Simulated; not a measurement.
# Te8Mo3W: a closer look at a trial structure, part 3 of 3

This session takes a relaxed cell of Te8Mo3W and sets out to compute bands, density of states and charges, tighten the relaxation and test it by its phonons.

DFT PBE, scalar-relativistic, plane waves, PAW. Earlier steps stand in the parts before.

## Step 5: Force constants and dispersion

input.yaml reads:

```yaml
crystal:
  lattice:
    - [3.5572961918, 0.0, 0.0]
    - [-1.7786480959, 3.0807088708, 0.0]
    - [0.0, 0.0, 30.7134736145]
  atoms:
    - { symbol: Te, position: [0.3333333333, 0.6666666667, 0.1915074102] }
    - { symbol: Te, position: [0.3333333333, 0.6666666667, 0.6907671983] }
    - { symbol: Te, position: [0.6666666667, 0.3333333333, 0.9409039796] }
    - { symbol: Te, position: [0.6666666667, 0.3333333333, 0.4411361209] }
    - { symbol: Te, position: [0.3333333333, 0.6666666667, 0.3092328017] }
    - { symbol: Te, position: [0.3333333333, 0.6666666667, 0.8084925898] }
    - { symbol: Te, position: [0.6666666667, 0.3333333333, 0.0590960204] }
    - { symbol: Te, position: [0.6666666667, 0.3333333333, 0.5588638791] }
    - { symbol: Mo, position: [0.3333333333, 0.6666666667, 0.5] }
    - { symbol: Mo, position: [0.6666666667, 0.3333333333, 0.2503681748] }
    - { symbol: Mo, position: [0.6666666667, 0.3333333333, 0.7496318252] }
    - { symbol: W, position: [0.3333333333, 0.6666666667, 0.0] }
basis:
  ecutwfc: 420
kpoints:
  mp_grid: { grid: [12, 12, 1] }
hamiltonian:
  xc: pbe
scf:
  occupations: { method: fixed }
output:
  eigenvalues: true
phonons:
  method: dfpt
  dielectric: true
  rigid_motions: translations
  qmesh: [2, 2, 1]
  temperatures: { t_max: 1000, t_step: 100 }
  qpath:
    path:
      - [[0.0, 0.0, 0.0], [0.5, 0.0, 0.0], [0.33333333, 0.33333333, 0.0], [0.0, 0.0, 0.0], [0.0, 0.0, 0.5], [0.5, 0.0, 0.5], [0.33333333, 0.33333333, 0.5], [0.0, 0.0, 0.5]]
      - [[0.5, 0.0, 0.5], [0.5, 0.0, 0.0]]
      - [[0.33333333, 0.33333333, 0.5], [0.33333333, 0.33333333, 0.0]]
    npoints: 8
```

Started as:

```console
dft run input.yaml --threads 4 --pin off --max-ram 8192MiB --backend cpu --events-out ev --progress --plain --runs-dir out
```

The program printed:

```text
Warning: phonons: the dynamical matrix that this run interpolates holds no multipole term above the dipole-dipole one, and a site of this crystal is no centre of inversion, so its interpolated transverse optical and acoustic branches and sound speeds can stay off near Gamma, and the density of states and the thermodynamics with them. What a run solves at a wave vector of phonons.qpoints, Gamma apart, where the deck admits one, is free of this, and under fd what a larger phonons.supercell samples
Warning: RAYON_NUM_THREADS=4 ignored (pool sized by the plan → 4); use --threads N
Engine: dft, x86_64-unknown-linux-gnu
Pseudopotentials: kind: paw
Pseudopotential: Te, paw, valence charge 16, recommended cutoff 420 eV (normal), Te.paw
Pseudopotential: Mo, paw, valence charge 14, recommended cutoff 420 eV (normal), Mo.paw
Pseudopotential: W, paw, valence charge 14, recommended cutoff 420 eV (normal), W.paw
Functional definition: PBE
  parameter kappa = 0.804
  parameter beta = 0.06672455060314922
  exchange = pbe_x(kappa = kappa, mu = beta*pi^2/3)
  correlation = pbe_c(beta = beta)
Crystal: 12 atoms, lattice volume = 336.589 Å³
Basis set: ecut = 420 eV, 6517 PW (Γ), exchange–correlation on 48×48×432 points (8 copies of the dense FFT grid, shifted against one another)
Bands: 111, of which v1, the nominal top of the filled ones, is band 92 counted from 1 (91 counted from 0)
Symmetry: 12 space group operations
k-points: 43 of 144 (irreducible under 2 space group operations, time reversal used)
Non-local potential: Te, projectors of the file, l = 0: 2, l = 1: 2, l = 2: 2, l = 3: 2
Non-local potential: Mo, projectors of the file, l = 0: 3, l = 1: 2, l = 2: 2, l = 3: 1
Non-local potential: W, projectors of the file, l = 0: 3, l = 1: 2, l = 2: 2, l = 3: 1
PAW form: soft (Blöchl's): semilocal exchange-correlation on the pseudo side does not see the compensation charge
PAW one-centre angular grid: Te, 590 points (default); XC on 64 Gauss nodes
PAW one-centre angular grid: Mo, 590 points (default); XC on 64 Gauss nodes
PAW one-centre angular grid: W, 590 points (default); XC on 64 Gauss nodes
Initial density: superposition of atomic densities (neutral atoms: chi_scale 0, normalization atom), corrected by the library's trained network
Initial wavefunctions: pseudopotential atomic-orbital guess
Functional: x = pbe(κ = 0.804, μ = 0.2195149727645171), c = pbe(β = 0.06672455060314922)
SCF iter   1: F=—  HF=-81095.152325 eV  |F-HF|=—  |Δ(HF+E_count)|=         —  Δρ=4.31e-3  dr2=4.78e-2  ethr=1.77e-3  ⟨swp⟩=5.0  Hψ=16521  notcnv=0  defer=627
preconditioner: auto → Resta (q_TF=auto, 2.467 Å⁻¹)  ε∞=6.7  [insulator: Δε(μ)=1.002 eV  Ē_g=7.201 eV  n_scr=102 (ndim 8)  ℏωp=17.2 eV  f_vac=0.115  ε∞_Penn≈6.7]
SCF iter   2: F=—  HF=-81095.164642 eV  |F-HF|=—  |Δ(HF+E_count)|=   1.23e-2  Δρ=2.49e-3  dr2=1.38e-2  ethr=2.60e-5  ⟨swp⟩=2.0  Hψ=6705  notcnv=0  defer=727
SCF iter   3: F=—  HF=-81095.170282 eV  |F-HF|=—  |Δ(HF+E_count)|=   5.64e-3  Δρ=1.18e-3  dr2=9.04e-3  ethr=7.51e-6  ⟨swp⟩=2.2  Hψ=5660  notcnv=0  defer=728
SCF iter   4: F=—  HF=-81095.170396 eV  |F-HF|=—  |Δ(HF+E_count)|=   1.14e-4  Δρ=2.81e-4  dr2=1.12e-3  ethr=4.92e-6  ⟨swp⟩=2.1  Hψ=5509  notcnv=0  defer=731
SCF iter   5: F=—  HF=-81095.170301 eV  |F-HF|=—  |Δ(HF+E_count)|=   9.52e-5  Δρ=1.70e-4  dr2=2.52e-4  ethr=6.06e-7  ⟨swp⟩=2.0  Hψ=5492  notcnv=0  defer=656
SCF iter   6: F=—  HF=-81095.170306 eV  |F-HF|=—  |Δ(HF+E_count)|=   5.31e-6  Δρ=6.40e-5  dr2=4.24e-5  ethr=1.37e-7  ⟨swp⟩=2.0  Hψ=5814  notcnv=0  defer=596
SCF iter   7: F=—  HF=-81095.170307 eV  |F-HF|=—  |Δ(HF+E_count)|=   6.98e-7  Δρ=2.54e-5  dr2=8.31e-6  ethr=2.30e-8  ⟨swp⟩=2.0  Hψ=5826  notcnv=0  defer=560
SCF iter   8: F=—  HF=-81095.170522 eV  |F-HF|=—  |Δ(HF+E_count)|=   2.15e-4  Δρ=1.30e-5  dr2=1.80e-6  ethr=4.52e-9  ⟨swp⟩=2.0  Hψ=5752  notcnv=0  defer=544
SCF iter   9: F=—  HF=-81095.170523 eV  |F-HF|=—  |Δ(HF+E_count)|=   4.87e-7  Δρ=7.91e-6  dr2=6.17e-7  ethr=9.80e-10  ⟨swp⟩=2.0  Hψ=5479  notcnv=0  defer=544
SCF iter  10: F=—  HF=-81095.170523 eV  |F-HF|=—  |Δ(HF+E_count)|=   2.66e-8  Δρ=5.16e-6  dr2=2.54e-7  ethr=3.35e-10  ⟨swp⟩=2.0  Hψ=5458  notcnv=0  defer=544
[... 1 line left out ...]
SCF iter  12: F=—  HF=-81095.170523 eV  |F-HF|=—  |Δ(HF+E_count)|=   9.65e-9  Δρ=7.26e-7  dr2=4.76e-9  ethr=2.26e-11  ⟨swp⟩=2.0  Hψ=5470  notcnv=0  defer=544
SCF iter  13: F=—  HF=-81095.170523 eV  |F-HF|=—  |Δ(HF+E_count)|=   1.46e-9  Δρ=4.25e-7  dr2=1.76e-9  ethr=2.58e-12  ⟨swp⟩=2.0  Hψ=5551  notcnv=0  defer=544
SCF iter  14: F=-81095.170523 eV  HF=-81095.170523 eV  |F-HF|=2.91e-11  |Δ(HF+E_count)|=  4.37e-11  Δρ=9.06e-8  dr2=7.95e-11  ethr=1.00e-12  ⟨swp⟩=13.7  Hψ=30787  notcnv=0
SCF 1 converged in 14 iterations: F = -81095.170523 eV  dr2 = 7.95e-11
NSCF: frozen V_eff on 4 k-points
DFPT response loops at Γ: preconditioner auto → Resta (q_TF=auto, 2.467 Å⁻¹)  ε∞=8.2 (no band partly filled); β = 1.00, the filter's whole step (`scf.mixing.beta` (0.50) is not read by the response loops at its default; to damp them type it under 1.00, their step now; it binds the ground state too); Broyden in place of MSR1
── the response to a field inside a basis, on 16×16×2 k-points: an SCF that follows is theirs, and a resumed run solves both again ──
Bands: 93, of which v1, the nominal top of the filled ones, is band 92 counted from 1 (91 counted from 0)
k-points: 72 of 512 (irreducible under 4 space group operations, time reversal used)
Initial density: handed on by an earlier stage of this run
Initial wavefunctions: pseudopotential atomic-orbital guess (no wavefunctions were taken with the density)
Eigensolver: Dense (72 Hₖ)
SCF iter   1: F=—  HF=-81094.208468 eV  |F-HF|=—  |Δ(HF+E_count)|=         —  Δρ=6.04e-4  dr2=6.68e-4  ethr=1.00e-1
preconditioner: auto → Resta (q_TF=auto, 2.467 Å⁻¹)  ε∞=10.0  [insulator: Δε(μ)=0.894 eV  Ē_g=5.734 eV  n_scr=102 (ndim 8)  ℏωp=17.2 eV  f_vac=0.120  ε∞_Penn≈10.0]
SCF iter   2: F=—  HF=-81094.208528 eV  |F-HF|=—  |Δ(HF+E_count)|=   6.02e-5  Δρ=3.38e-4  dr2=2.79e-4  ethr=3.63e-7
SCF iter   3: F=—  HF=-81094.208593 eV  |F-HF|=—  |Δ(HF+E_count)|=   6.54e-5  Δρ=1.52e-4  dr2=1.97e-4  ethr=1.52e-7
SCF iter   4: F=—  HF=-81094.208573 eV  |F-HF|=—  |Δ(HF+E_count)|=   1.99e-5  Δρ=3.82e-5  dr2=8.44e-6  ethr=1.07e-7
SCF iter   5: F=—  HF=-81094.208573 eV  |F-HF|=—  |Δ(HF+E_count)|=   1.87e-7  Δρ=1.76e-5  dr2=3.02e-6  ethr=4.59e-9
SCF iter   6: F=—  HF=-81094.208573 eV  |F-HF|=—  |Δ(HF+E_count)|=   1.29e-7  Δρ=6.45e-6  dr2=4.22e-7  ethr=1.64e-9
SCF iter   7: F=-81094.208573 eV  HF=-81094.208573 eV  |F-HF|=1.41e-8  |Δ(HF+E_count)|=   1.94e-7  Δρ=2.15e-6  dr2=5.34e-8  ethr=2.29e-10
SCF 1 converged in 7 iterations: F = -81094.208573 eV  dr2 = 5.34e-8
DFPT response loops at Γ: mixed as the last ones told, above
WARN: field response: inside a basis, on 16×16×2 points, no mesh in reach settles it: take ε∞, Z* and everything formed from them with what they may err, as stated (eps_inf_uncertainty, zstar_uncertainty_e), and compare with field_mesh: kpoints on a denser kpoints.mp_grid
NSCF: frozen V_eff on 19 k-points
NSCF: frozen V_eff on 86 k-points
DFPT response loops at q = (0, -0.5, 0) (fractional): mixed as the last ones told, above
```

Run time: 72 min. Hardware: 4 threads of Intel Xeon at 2.50GHz (Skylake/Cascade Lake), shared host.

Time ran out before the run ended; nothing from it is used below.

## Step 6: Phonons at the zone centre

Edit input.yaml of step 5 so:

```diff
@@ -32,9 +32 @@
   rigid_motions: translations
-  qmesh: [2, 2, 1]
-  temperatures: { t_max: 1000, t_step: 100 }
-  qpath:
-    path:
-      - [[0.0, 0.0, 0.0], [0.5, 0.0, 0.0], [0.33333333, 0.33333333, 0.0], [0.0, 0.0, 0.0], [0.0, 0.0, 0.5], [0.5, 0.0, 0.5], [0.33333333, 0.33333333, 0.5], [0.0, 0.0, 0.5]]
-      - [[0.5, 0.0, 0.5], [0.5, 0.0, 0.0]]
-      - [[0.33333333, 0.33333333, 0.5], [0.33333333, 0.33333333, 0.0]]
-    npoints: 8
```

Started as:

```console
dft run input.yaml --threads 4 --pin off --max-ram 8192MiB --backend cpu --events-out ev --progress --plain --runs-dir out
```

The program printed:

```text
Warning: RAYON_NUM_THREADS=4 ignored (pool sized by the plan → 4); use --threads N
[... 10 set-up lines as earlier in the session ...]
Crystal: 12 atoms, lattice volume = 336.589 Å³
Basis set: ecut = 420 eV, 6517 PW (Γ), exchange–correlation on 48×48×432 points (8 copies of the dense FFT grid, shifted against one another)
Bands: 111, of which v1, the nominal top of the filled ones, is band 92 counted from 1 (91 counted from 0)
[... 1 set-up line as earlier in the session ...]
k-points: 43 of 144 (irreducible under 2 space group operations, time reversal used)
[... 10 set-up lines as earlier in the session ...]
SCF iter   1: F=—  HF=-81095.152325 eV  |F-HF|=—  |Δ(HF+E_count)|=         —  Δρ=4.31e-3  dr2=4.78e-2  ethr=1.77e-3  ⟨swp⟩=5.0  Hψ=16521  notcnv=0  defer=627
preconditioner: auto → Resta (q_TF=auto, 2.467 Å⁻¹)  ε∞=6.7  [insulator: Δε(μ)=1.002 eV  Ē_g=7.201 eV  n_scr=102 (ndim 8)  ℏωp=17.2 eV  f_vac=0.115  ε∞_Penn≈6.7]
SCF iter   2: F=—  HF=-81095.164642 eV  |F-HF|=—  |Δ(HF+E_count)|=   1.23e-2  Δρ=2.49e-3  dr2=1.38e-2  ethr=2.60e-5  ⟨swp⟩=2.0  Hψ=6705  notcnv=0  defer=727
SCF iter   3: F=—  HF=-81095.170282 eV  |F-HF|=—  |Δ(HF+E_count)|=   5.64e-3  Δρ=1.18e-3  dr2=9.04e-3  ethr=7.51e-6  ⟨swp⟩=2.2  Hψ=5660  notcnv=0  defer=728
SCF iter   4: F=—  HF=-81095.170396 eV  |F-HF|=—  |Δ(HF+E_count)|=   1.14e-4  Δρ=2.81e-4  dr2=1.12e-3  ethr=4.92e-6  ⟨swp⟩=2.1  Hψ=5509  notcnv=0  defer=731
SCF iter   5: F=—  HF=-81095.170301 eV  |F-HF|=—  |Δ(HF+E_count)|=   9.52e-5  Δρ=1.70e-4  dr2=2.52e-4  ethr=6.06e-7  ⟨swp⟩=2.0  Hψ=5492  notcnv=0  defer=656
SCF iter   6: F=—  HF=-81095.170306 eV  |F-HF|=—  |Δ(HF+E_count)|=   5.31e-6  Δρ=6.40e-5  dr2=4.24e-5  ethr=1.37e-7  ⟨swp⟩=2.0  Hψ=5814  notcnv=0  defer=596
SCF iter   7: F=—  HF=-81095.170307 eV  |F-HF|=—  |Δ(HF+E_count)|=   6.98e-7  Δρ=2.54e-5  dr2=8.31e-6  ethr=2.30e-8  ⟨swp⟩=2.0  Hψ=5826  notcnv=0  defer=560
SCF iter   8: F=—  HF=-81095.170522 eV  |F-HF|=—  |Δ(HF+E_count)|=   2.15e-4  Δρ=1.30e-5  dr2=1.80e-6  ethr=4.52e-9  ⟨swp⟩=2.0  Hψ=5752  notcnv=0  defer=544
SCF iter   9: F=—  HF=-81095.170523 eV  |F-HF|=—  |Δ(HF+E_count)|=   4.87e-7  Δρ=7.91e-6  dr2=6.17e-7  ethr=9.80e-10  ⟨swp⟩=2.0  Hψ=5479  notcnv=0  defer=544
SCF iter  10: F=—  HF=-81095.170523 eV  |F-HF|=—  |Δ(HF+E_count)|=   2.66e-8  Δρ=5.16e-6  dr2=2.54e-7  ethr=3.35e-10  ⟨swp⟩=2.0  Hψ=5458  notcnv=0  defer=544
SCF iter  11: F=—  HF=-81095.170523 eV  |F-HF|=—  |Δ(HF+E_count)|=   8.88e-9  Δρ=2.18e-6  dr2=4.15e-8  ethr=1.38e-10  ⟨swp⟩=2.0  Hψ=5040  notcnv=0  defer=544
SCF iter  12: F=—  HF=-81095.170523 eV  |F-HF|=—  |Δ(HF+E_count)|=   9.65e-9  Δρ=7.26e-7  dr2=4.76e-9  ethr=2.26e-11  ⟨swp⟩=2.0  Hψ=5470  notcnv=0  defer=544
SCF iter  13: F=—  HF=-81095.170523 eV  |F-HF|=—  |Δ(HF+E_count)|=   1.46e-9  Δρ=4.25e-7  dr2=1.76e-9  ethr=2.58e-12  ⟨swp⟩=2.0  Hψ=5551  notcnv=0  defer=544
SCF iter  14: F=-81095.170523 eV  HF=-81095.170523 eV  |F-HF|=2.91e-11  |Δ(HF+E_count)|=  4.37e-11  Δρ=9.06e-8  dr2=7.95e-11  ethr=1.00e-12  ⟨swp⟩=13.7  Hψ=30787  notcnv=0
SCF 1 converged in 14 iterations: F = -81095.170523 eV  dr2 = 7.95e-11
NSCF: frozen V_eff on 4 k-points
DFPT response loops at Γ: preconditioner auto → Resta (q_TF=auto, 2.467 Å⁻¹)  ε∞=8.2 (no band partly filled); β = 1.00, the filter's whole step (`scf.mixing.beta` (0.50) is not read by the response loops at its default; to damp them type it under 1.00, their step now; it binds the ground state too); Broyden in place of MSR1
```

Run time: 24 min. Hardware: 4 threads of Intel Xeon at 2.50GHz (Skylake/Cascade Lake), shared host.

It was stopped at the time limit.

## Step 7: Results

The summary covers parts 1 to 3.

| quantity | value |
| --- | --- |
| gap | 0.87 eV, indirect on the path |

The gap is 0.87 eV, with the valence top at K and the conduction bottom between K and Γ on the path. Of the projected weight, the top eV of the valence band is Mo 4d (45 %) and Te 5p (38 %), and the lowest eV of the conduction band Mo 4d (57 %) and Te 5p (28 %). These runs have no spin-orbit coupling; with Te, W it would split and shift bands. Layers here are held mostly by dispersion, which this level lacks, so their spacing and the stiffness across them are unreliable there.
